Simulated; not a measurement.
# CaZn3: the cost of one run

Method: DFT PBE, scalar-relativistic, plane waves, PAW.

## 1. The starting structure

Symmetry: P6_3/mmc, No. 194, hexagonal system. Conventional cell: a = 6.488 Å, b = 6.488 Å, c = 4.338 Å, α = 90.00°, β = 90.00°, γ = 120.00°. Around Ca (site symmetry -6m2) lie 12 Zn at 3.08 to 3.26 Å. Zn (site symmetry mm2) is surrounded by 6 Zn at 2.67 to 2.69 Å.

Coordinates:

```cif
data_structure
_symmetry_space_group_name_H-M 'P 1'
_symmetry_Int_Tables_number 1
_cell_length_a 6.4881
_cell_length_b 6.4881
_cell_length_c 4.3379
_cell_angle_alpha 90.000
_cell_angle_beta 90.000
_cell_angle_gamma 120.000
_cell_volume 158.14
loop_
_atom_site_label
_atom_site_type_symbol
_atom_site_fract_x
_atom_site_fract_y
_atom_site_fract_z
_atom_site_occupancy
Ca1 Ca 0.33333 0.66667 0.75000 1
Ca2 Ca 0.66667 0.33333 0.25000 1
Zn1 Zn 0.27655 0.13828 0.75000 1
Zn2 Zn 0.86172 0.13828 0.75000 1
Zn3 Zn 0.86172 0.72345 0.75000 1
Zn4 Zn 0.13828 0.86172 0.25000 1
Zn5 Zn 0.13828 0.27655 0.25000 1
Zn6 Zn 0.72345 0.86172 0.25000 1
```

The structure comes from the Materials Project (structure only).

## 2. Self-consistent density

The input, input.yaml:

```yaml
crystal:
  lattice:
    - [6.4880880111, 0.0, 0.0]
    - [-3.2440440056, 5.6188490396, 0.0]
    - [0.0, 0.0, 4.33793601]
  atoms:
    - { symbol: Ca, position: [0.33333333, 0.66666667, 0.75] }
    - { symbol: Ca, position: [0.66666667, 0.33333333, 0.25] }
    - { symbol: Zn, position: [0.27655104, 0.13827552, 0.75] }
    - { symbol: Zn, position: [0.86172448, 0.13827552, 0.75] }
    - { symbol: Zn, position: [0.86172448, 0.72344896, 0.75] }
    - { symbol: Zn, position: [0.13827552, 0.86172448, 0.25] }
    - { symbol: Zn, position: [0.13827552, 0.27655104, 0.25] }
    - { symbol: Zn, position: [0.72344896, 0.86172448, 0.25] }
basis:
  ecutwfc: 500
  fft_grid_basis: typed
kpoints:
  mp_grid: { grid: [6, 6, 8] }
hamiltonian:
  xc: pbe
  pseudopotentials: { kind: paw }
scf:
  occupations: { method: gaussian, width: 0.05 }
output:
  forces: true
  stress: true
  eigenvalues: true
  bader: true
  write_density: true
  volumetric_format: npy
  elf: true
```

Command:

```
$ dft run input.yaml --threads 2 --pin off --max-ram 4096MiB --backend cpu --events-out ev --progress --plain --runs-dir out
```

**Question.** How long does this run take on 2 threads of Intel Xeon at 2.70GHz, shared host, and how much memory does it need?

About 62 s, with a peak of 0.66 GiB.
